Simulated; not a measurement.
# MoSO (1T monolayer (Janus) type, one sheet): Wannier runs under varied settings

Which of these Wannier inputs for MoSO (1T monolayer (Janus) type, one sheet) end well? Each is run as it stands.

Program: an electronic-structure code. Level of theory: plane waves, PAW; the settings change from run to run, as each input shows. These are calculated values, not measurements.

1 further run of the same task is left out (it didn't finish).

## (1) Starting point

The structure is trigonal, space group P3m1 (No. 156). The conventional cell has a = 3.071 Å, b = 3.071 Å, c = 29.526 Å, α = 90.00°, β = 90.00°, γ = 120.00°. Around Mo (site symmetry 3m) lie 3 O at 2.06 Å and 3 S at 2.40 Å. O (site symmetry 3m) has 3 Mo at 2.06 Å as nearest neighbours. S (site symmetry 3m) has 3 Mo at 2.40 Å as nearest neighbours.

As a file:

```cif
data_structure
_symmetry_space_group_name_H-M 'P 1'
_symmetry_Int_Tables_number 1
_cell_length_a 3.0713
_cell_length_b 3.0713
_cell_length_c 29.5257
_cell_angle_alpha 90.000
_cell_angle_beta 90.000
_cell_angle_gamma 120.000
_cell_volume 241.21
loop_
_atom_site_label
_atom_site_type_symbol
_atom_site_fract_x
_atom_site_fract_y
_atom_site_fract_z
_atom_site_occupancy
Mo1 Mo 0.00000 0.00000 0.31124 1
O1 O 0.33333 0.66667 0.34663 1
S1 S 0.66667 0.33333 0.25659 1
```

The cell was relaxed beforehand with r2SCAN; those runs aren't shown. No spin polarisation is used; should the compound be magnetic, its bands and low-energy spectrum would differ. The cell holds one sheet and vacuum, and is periodic in the plane alone; ε, where given, is a mean over the whole height of the cell, so ε₂ and ε₁ − 1 scale inversely with that height and aren't the sheet's own values.

## (2) Try 1

File input.yaml:

```yaml
crystal:
  lattice:
    - [3.071344687, 0.0, 0.0]
    - [-1.5356723435, 2.6598625227, 0.0]
    - [0.0, 0.0, 29.5256748568]
  atoms:
    - { symbol: Mo, position: [0.0, 0.0, 0.3112367552] }
    - { symbol: O, position: [0.3333333333, 0.6666666667, 0.3466306257] }
    - { symbol: S, position: [0.6666666667, 0.3333333333, 0.256590972] }
  periodic: [true, true, false]
kpoints:
  mp_grid: { grid: [9, 9, 1] }
  band_path:
    path:
      - [0, 0, 0]
      - [0.5, 0, 0]
      - [0.3333333333333, 0.3333333333333, 0]
      - [0, 0, 0]
    npoints: 10
hamiltonian:
  xc: pbe
scf:
  occupations: { method: fermi_dirac, width: 0.02 }
  n_extra_bands: 11
output:
  forces: false
  stress: false
  eigenvalues: true
  wannier:
    kmesh: [6, 6, 1]
    projections:
      - { species: Mo, l: d, shell: 4 }
      - { species: O, l: p, shell: 2 }
      - { species: S, l: p, shell: 3 }
    minimise: true
    write_hr: true
    conv_tol: 1.0e-08
    max_iter: 3000
    disentanglement: { window: [-15.15, 3.85], frozen_window: [-11.15, -4.15] }
```

The log of the run, cut to the lines that bear on the results:

```text
scf.n_extra_bands = 11 over 13 filled bands (N_el = 26.0): the run solves 24 bands
[...]
Pseudopotentials: kind: paw
Pseudopotential: Mo, paw, valence charge 14, recommended cutoff 420 eV (normal), Mo.paw
Pseudopotential: O, paw, valence charge 6, recommended cutoff 420 eV (normal), O.paw
Pseudopotential: S, paw, valence charge 6, recommended cutoff 420 eV (normal), S.paw
Functional definition: PBE
[...]
Crystal: 3 atoms, lattice volume = 241.206 Å³
Basis set: ecut = 420 eV, 4683 PW (Γ)
Bands: 24, of which v1, the nominal top of the filled ones, is band 13 counted from 1 (12 counted from 0)
Symmetry: 6 space group operations
Space group: P3m1 (ITA 156), of the structure as read, at distance tolerance 6.2e-5 Å
k-points: 12 of 81 (time reversal used)
[...]
SCF iter   1: F=—  HF=-6426.179454 eV  |F-HF|=—  |Δ(HF+E_count)|=         —  Δρ=3.33e-3  dr2=1.41e-2  ethr=1.77e-3  ⟨swp⟩=13.7  Hψ=2698  notcnv=0  defer=15
[...]
SCF iter   7: F=-6426.180628 eV  HF=-6426.180628 eV  |F-HF|=3.86e-9  |Δ(HF+E_count)|=   3.53e-8  Δρ=1.45e-6  dr2=6.08e-9  ethr=3.85e-10  ⟨swp⟩=6.0  Hψ=886  notcnv=0
[...]
NSCF: frozen V_eff on 31 k-points, pencils in batches of 32, up to order 108
NSCF: frozen V_eff on 10 k-points, pencils in batches of 32, up to order 96
WARN: eigensolver did not converge in 6 slots of this pass, the one above among them; of largest residual over every band (k=9): 3 band(s) unlocked (lowest unlocked band 21, counted from 0; max residual 3.28e-4 eV among the unlocked bands, 3.28e-4 eV over every band); of lowest unlocked [...]
the Wannier pass solved 10 of the 36 points of its mesh, and has the states at the others by symmetry: states obtained by the crystal's operations at points that were solved too leave a residual of 7.62e-14 eV (read by the count's bands and the next), within 8.33e-6 eV
NSCF: frozen V_eff on 10 k-points
the Wannier pass solved 10 of the 36 points of its mesh, and has the states at the others by symmetry: states obtained by the crystal's operations at points that were solved too leave a residual of 2.49e-13 eV (read by the count's bands and the next), within 8.33e-6 eV
SCF converged after 7 iterations
Free energy (F): -6426.180628 eV
[...]
E sigma→0 (E₀):  -6426.179932 eV
Entropy (-TS):   -0.001392 eV (-0.464 meV/atom)
Fermi energy:    -5.364557 eV
[...]
--- Band table (eV; the first three rows and the last of 12) ---
[...]
  ° read free of the cell's end (the report's vacuum.weakly_bound_levels)
  °? not known for the slab's own: over its row's bound_up_to_ev there, or no deeper under its free states than its continued_xc_part_ev in size
Wannier search: line search 1 of at most 3000: gauge-dependent spread (as the search counts it) 0.5338716 Å², largest recent change 2.6e-1 Å² and fall left 1.3e-4 Å² against conv_tol 1.0e-8 Å², 0 stops escaped
WARN: <dir> 20 periodic images of 20 elements of H(R) lie 4.88e-4 to 1.95e-3 Å beyond their element's nearest image, near the 9.77e-4 Å window within which an element is shared among its images; whether they share it moves the interpolated H(k) by 5.0e-3 eV (Frobenius norm, root mean [...]
```

It took 40 s on 1 × NVIDIA H100 80GB HBM3 with 2 threads of AMD EPYC 7R13 (Zen 3), shared host; peak host memory 1.3 GiB.

The run ended, but the log doubts its result. The cause: the eigensolver left some bands unconverged. The analysis is set aside.

## (3) Try 2

Edit input.yaml of step 2 so:

```diff
@@ -23,3 +23,3 @@
   occupations: { method: fermi_dirac, width: 0.02 }
-  n_extra_bands: 11
+  n_extra_bands: 6
 output:
@@ -30,6 +30,3 @@
     kmesh: [6, 6, 1]
-    projections:
-      - { species: Mo, l: d, shell: 4 }
-      - { species: O, l: p, shell: 2 }
-      - { species: S, l: p, shell: 3 }
+    projections: [{ species: Mo, l: d, shell: 4 }]
     minimise: true
@@ -38,2 +35 @@
     max_iter: 3000
-    disentanglement: { window: [-15.15, 3.85], frozen_window: [-11.15, -4.15] }
```

The log of the run, cut to the lines that bear on the results:

```text
scf.n_extra_bands = 6 over 13 filled bands (N_el = 26.0): the run solves 19 bands
[...]
[... 5 set-up lines as earlier in the session ...]
[...]
Crystal: 3 atoms, lattice volume = 241.206 Å³
Basis set: ecut = 420 eV, 4683 PW (Γ)
Bands: 19, of which v1, the nominal top of the filled ones, is band 13 counted from 1 (12 counted from 0)
[... 2 set-up lines as earlier in the session ...]
k-points: 12 of 81 (time reversal used)
[...]
SCF iter   1: F=—  HF=-6426.179166 eV  |F-HF|=—  |Δ(HF+E_count)|=         —  Δρ=3.34e-3  dr2=1.43e-2  ethr=1.77e-3  ⟨swp⟩=16.4  Hψ=2371  notcnv=0
[...]
WARN: eigensolver did not converge in 10 slots of this pass, the one above among them; of largest residual over every band (k=1): 3 band(s) unlocked (lowest unlocked band 15, counted from 0; max residual 1.34e-1 eV among the unlocked bands, 1.34e-1 eV over every band); of lowest unlocked [...]
the Wannier pass solved 10 of the 36 points of its mesh, and has the states at the others by symmetry: states obtained by the crystal's operations at points that were solved too leave a residual of 1.52e-13 eV (read by the count's bands and the next), within 8.33e-6 eV
NSCF: frozen V_eff on 10 k-points, pencils in batches of 32, up to order 84
the Wannier pass solved 10 of the 36 points of its mesh, and has the states at the others by symmetry: states obtained by the crystal's operations at points that were solved too leave a residual of 1.99e-13 eV (read by the count's bands and the next), within 8.33e-6 eV
SCF converged after 7 iterations
Free energy (F): -6426.180628 eV
[...]
E sigma→0 (E₀):  -6426.179932 eV
Entropy (-TS):   -0.001392 eV (-0.464 meV/atom)
Fermi energy:    -5.364550 eV
[...]
--- Band table (eV; the first three rows and the last of 12) ---
[... band rows left out ...]
[...]
  ° read free of the cell's end (the report's vacuum.weakly_bound_levels)
Wannier search: line search 1 of at most 3000: gauge-dependent spread (as the search counts it) 0.2815466 Å², largest recent change 6.1e-2 Å² and fall left 4.6e-5 Å² against conv_tol 1.0e-8 Å², 0 stops escaped
```

It took 44 s on 1 × NVIDIA H100 80GB HBM3 with 2 threads of AMD EPYC 7R13 (Zen 3), shared host; peak host memory 1.3 GiB.

The run ended, but the log doubts its result. The cause: the eigensolver left some bands unconverged. The analysis is set aside.

## (4) Try 3

Edit input.yaml of step 3 so:

```diff
@@ -20,3 +20,3 @@
 hamiltonian:
-  xc: pbe
+  xc: r2scan
 scf:
@@ -30,3 +30,7 @@
     kmesh: [6, 6, 1]
-    projections: [{ species: Mo, l: d, shell: 4 }]
+    projections:
+      - { species: O, l: s, shell: 2 }
+      - { species: O, l: p, shell: 2 }
+      - { species: S, l: s, shell: 3 }
+      - { species: S, l: p, shell: 3 }
     minimise: true
@@ -35 +39,5 @@
     max_iter: 3000
+  write_density: true
+  write_potential: true
+  elf: true
+  volumetric_format: npy
```

The log of the run, cut to the lines that bear on the results:

```text
scf.n_extra_bands = 6 over 13 filled bands (N_el = 26.0): the run solves 19 bands
[...]
[... 1 set-up line as earlier in the session ...]
Pseudopotential: Mo, paw, valence charge 14, recommended cutoff 500 eV (meta_gga), Mo.paw
Pseudopotential: O, paw, valence charge 6, recommended cutoff 500 eV (meta_gga), O.paw
Pseudopotential: S, paw, valence charge 6, recommended cutoff 500 eV (meta_gga), S.paw
Functional definition: r2SCAN
[...]
Crystal: 3 atoms, lattice volume = 241.206 Å³
Basis set: ecut = 500 eV, 6215 PW (Γ), exchange–correlation on 96×96×864 points (64 copies of the dense FFT grid, shifted against one another)
Bands: 19, of which v1, the nominal top of the filled ones, is band 13 counted from 1 (12 counted from 0)
[... 2 set-up lines as earlier in the session ...]
k-points: 12 of 81 (time reversal used)
[...]
SCF iter   1: F=—  HF=-6442.694737 eV  |F-HF|=—  |Δ(HF+E_count)|=         —  Δρ=6.72e-3  dr2=1.52e-1  dr2_τ=1.17e-1  ethr=1.77e-3  ⟨swp⟩=16.3  Hψ=2462  notcnv=0
[...]
WARN: eigensolver did not converge in 10 slots of this pass, the one above among them; of largest residual over every band (k=6): 3 band(s) unlocked (lowest unlocked band 16, counted from 0; max residual 3.08e-1 eV among the unlocked bands, 3.08e-1 eV over every band); of lowest unlocked [...]
the Wannier pass solved 10 of the 36 points of its mesh, and has the states at the others by symmetry: states obtained by the crystal's operations at points that were solved too leave a residual of 1.19e-13 eV (read by the count's bands and the next), within 8.33e-6 eV
WARN: The output density's exchange-correlation potential varies sharply where the density is thin. Do not read a vacuum level from v_tot or v_xc, or from such a field of the output density. On a cell that repeats whose density bears no net charge and no dipole along the vacuum's axis use [...]
SCF converged after 8 iterations
Free energy (F): -6442.712345 eV
[...]
E sigma→0 (E₀):  -6442.711673 eV
Entropy (-TS):   -0.001344 eV (-0.448 meV/atom)
Fermi energy:    -5.540071 eV
[...]
--- Band table (eV; the first three rows and the last of 12) ---
[... band rows left out ...]
[...]
  ° read free of the cell's end (the report's vacuum.weakly_bound_levels)
Wannier search: line search 1 of at most 3000: gauge-dependent spread (as the search counts it) 3.0957925 Å², largest recent change 5.8e-1 Å² and fall left 3.4e-2 Å² against conv_tol 1.0e-8 Å², 0 stops escaped
```

It took 41 s on 1 × NVIDIA H100 80GB HBM3 with 2 threads of AMD EPYC 7R13 (Zen 3), shared host; peak host memory 1.6 GiB.

The run ended, but the log doubts its result. The cause: the eigensolver left some bands unconverged. The analysis is set aside.

## (5) Try 4

Edit input.yaml of step 4 so:

```diff
@@ -23,3 +23,3 @@
   occupations: { method: fermi_dirac, width: 0.02 }
-  n_extra_bands: 6
+  n_extra_bands: 11
 output:
@@ -31,5 +31,4 @@
     projections:
-      - { species: O, l: s, shell: 2 }
+      - { species: Mo, l: d, shell: 4 }
       - { species: O, l: p, shell: 2 }
-      - { species: S, l: s, shell: 3 }
       - { species: S, l: p, shell: 3 }
@@ -39,2 +38,3 @@
     max_iter: 3000
+    disentanglement: { window: [-15.3, 3.7], frozen_window: [-11.3, -4.3] }
   write_density: true
```

The log of the run, cut to the lines that bear on the results:

```text
scf.n_extra_bands = 11 over 13 filled bands (N_el = 26.0): the run solves 24 bands
[...]
[... 5 set-up lines as earlier in the session ...]
[...]
Crystal: 3 atoms, lattice volume = 241.206 Å³
Basis set: ecut = 500 eV, 6215 PW (Γ), exchange–correlation on 96×96×864 points (64 copies of the dense FFT grid, shifted against one another)
Bands: 24, of which v1, the nominal top of the filled ones, is band 13 counted from 1 (12 counted from 0)
[... 2 set-up lines as earlier in the session ...]
k-points: 12 of 81 (time reversal used)
[...]
SCF iter   1: F=—  HF=-6442.694504 eV  |F-HF|=—  |Δ(HF+E_count)|=         —  Δρ=6.74e-3  dr2=1.53e-1  dr2_τ=1.17e-1  ethr=1.77e-3  ⟨swp⟩=13.9  Hψ=2747  notcnv=0  defer=13
[...]
SCF iter   8: F=-6442.712345 eV  HF=-6442.712345 eV  |F-HF|=1.12e-8  |Δ(HF+E_count)|=   8.10e-9  Δρ=1.90e-6  dr2=6.22e-9  dr2_τ=5.88e-10  ethr=3.85e-10  ⟨swp⟩=19.3  Hψ=1969  notcnv=0
[...]
NSCF: frozen V_eff on 31 k-points, pencils in batches of 32, up to order 108
NSCF: frozen V_eff on 10 k-points, pencils in batches of 32, up to order 96
[...]
WARN: eigensolver did not converge (k=3): 2 band(s) unlocked after 2 eigensolves, warm-restarted (20 sweeps on the last) at ethr=1.07e-12 eV (storage-precision floor; scheduled 1.00e-12 eV) (lowest unlocked band 22, counted from 0; max residual 7.45e-5 eV among the unlocked bands, 7.45e-5 [...]
WARN: eigensolver did not converge in 5 slots of this pass, the one above among them; of largest residual over every band (k=9): 3 band(s) unlocked (lowest unlocked band 21, counted from 0; max residual 1.02e-3 eV among the unlocked bands, 1.02e-3 eV over every band); of lowest unlocked [...]
the Wannier pass solved 10 of the 36 points of its mesh, and has the states at the others by symmetry: states obtained by the crystal's operations at points that were solved too leave a residual of 9.53e-14 eV (read by the count's bands and the next), within 8.33e-6 eV
NSCF: frozen V_eff on 10 k-points
the Wannier pass solved 10 of the 36 points of its mesh, and has the states at the others by symmetry: states obtained by the crystal's operations at points that were solved too leave a residual of 6.85e-13 eV (read by the count's bands and the next), within 8.33e-6 eV
WARN: The output density's exchange-correlation potential varies sharply where the density is thin. Do not read a vacuum level from v_tot or v_xc, or from such a field of the output density. On a cell that repeats whose density bears no net charge and no dipole along the vacuum's axis use [...]
SCF converged after 8 iterations
Free energy (F): -6442.712345 eV
[...]
E sigma→0 (E₀):  -6442.711673 eV
Entropy (-TS):   -0.001344 eV (-0.448 meV/atom)
Fermi energy:    -5.540110 eV
[...]
--- Band table (eV; the first three rows and the last of 12) ---
[... band rows left out ...]
[...]
  ° read free of the cell's end (the report's vacuum.weakly_bound_levels)
Wannier search: line search 1 of at most 3000: gauge-dependent spread (as the search counts it) 0.5276979 Å², largest recent change 2.7e-1 Å² and fall left 1.3e-4 Å² against conv_tol 1.0e-8 Å², 0 stops escaped
WARN: <dir> 18 periodic images of 18 elements of H(R) lie 4.88e-4 to 1.95e-3 Å beyond their element's nearest image, near the 9.77e-4 Å window within which an element is shared among its images; whether they share it moves the interpolated H(k) by 3.0e-3 eV (Frobenius norm, root mean [...]
```

It took 61 s on 1 × NVIDIA H100 80GB HBM3 with 2 threads of AMD EPYC 7R13 (Zen 3), shared host; peak host memory 1.6 GiB.

The run ended, but the log doubts its result. The cause: the eigensolver left some bands unconverged. The analysis is set aside.

## (6) Try 5

Edit input.yaml of step 5 so:

```diff
@@ -23,3 +23,3 @@
   occupations: { method: fermi_dirac, width: 0.02 }
-  n_extra_bands: 11
+  n_extra_bands: 6
 output:
@@ -30,6 +30,3 @@
     kmesh: [6, 6, 1]
-    projections:
-      - { species: Mo, l: d, shell: 4 }
-      - { species: O, l: p, shell: 2 }
-      - { species: S, l: p, shell: 3 }
+    projections: [{ species: O, l: p, shell: 2 }, { species: S, l: p, shell: 3 }]
     minimise: true
@@ -38,6 +35 @@
     max_iter: 3000
-    disentanglement: { window: [-15.3, 3.7], frozen_window: [-11.3, -4.3] }
-  write_density: true
-  write_potential: true
-  elf: true
-  volumetric_format: npy
```

The log of the run, cut to the lines that bear on the results:

```text
scf.n_extra_bands = 6 over 13 filled bands (N_el = 26.0): the run solves 19 bands
[...]
[... 5 set-up lines as earlier in the session ...]
[...]
Crystal: 3 atoms, lattice volume = 241.206 Å³
Basis set: ecut = 500 eV, 6215 PW (Γ), exchange–correlation on 96×96×864 points (64 copies of the dense FFT grid, shifted against one another)
Bands: 19, of which v1, the nominal top of the filled ones, is band 13 counted from 1 (12 counted from 0)
[... 2 set-up lines as earlier in the session ...]
k-points: 12 of 81 (time reversal used)
[...]
SCF iter   1: F=—  HF=-6442.694737 eV  |F-HF|=—  |Δ(HF+E_count)|=         —  Δρ=6.72e-3  dr2=1.52e-1  dr2_τ=1.17e-1  ethr=1.77e-3  ⟨swp⟩=16.3  Hψ=2462  notcnv=0
[...]
WARN: eigensolver did not converge in 10 slots of this pass, the one above among them; of largest residual over every band (k=6): 3 band(s) unlocked (lowest unlocked band 16, counted from 0; max residual 3.08e-1 eV among the unlocked bands, 3.08e-1 eV over every band); of lowest unlocked [...]
the Wannier pass solved 10 of the 36 points of its mesh, and has the states at the others by symmetry: states obtained by the crystal's operations at points that were solved too leave a residual of 1.19e-13 eV (read by the count's bands and the next), within 8.33e-6 eV
SCF converged after 8 iterations
Free energy (F): -6442.712345 eV
[...]
E sigma→0 (E₀):  -6442.711673 eV
Entropy (-TS):   -0.001344 eV (-0.448 meV/atom)
Fermi energy:    -5.540071 eV
[...]
--- Band table (eV; the first three rows and the last of 12) ---
[... band rows left out ...]
[...]
  ° read free of the cell's end (the report's vacuum.weakly_bound_levels)
Wannier search: line search 1 of at most 3000: gauge-dependent spread (as the search counts it) 0.8966092 Å², largest recent change 9.2e-2 Å² and fall left 1.7e-4 Å² against conv_tol 1.0e-8 Å², 0 stops escaped
WARN: <dir> 16 periodic images of 16 elements of H(R) lie 4.88e-4 to 1.95e-3 Å beyond their element's nearest image, near the 9.77e-4 Å window within which an element is shared among its images; whether they share it moves the interpolated H(k) by 2.5e-2 eV (Frobenius norm, root mean [...]
```

It took 28 s on 1 × NVIDIA H100 80GB HBM3 with 2 threads of AMD EPYC 7R13 (Zen 3), shared host; peak host memory 1.6 GiB.

The run ended, but the log doubts its result. The cause: the eigensolver left some bands unconverged. The analysis is set aside.

## (7) How the runs ended

| try | settings | ended | fault | time |
| --- | --- | --- | --- | --- |
| 1 | PBE, 11 functions, 6×6×1, window -15.15 to 3.85 eV, frozen -11.15 to -4.15 eV | ended with warnings | the eigensolver left some bands unconverged | 40 s |
| 2 | PBE, 5 functions, 6×6×1 | ended with warnings | the eigensolver left some bands unconverged | 44 s |
| 3 | r2SCAN, 8 functions, 6×6×1 | ended with warnings | the eigensolver left some bands unconverged | 41 s |
| 4 | r2SCAN, 11 functions, 6×6×1, window -15.3 to 3.7 eV, frozen -11.3 to -4.3 eV | ended with warnings | the eigensolver left some bands unconverged | 61 s |
| 5 | r2SCAN, 6 functions, 6×6×1 | ended with warnings | the eigensolver left some bands unconverged | 28 s |

In words: 5 ended with warnings. No run passed without a fault or warning, so no result is quoted.
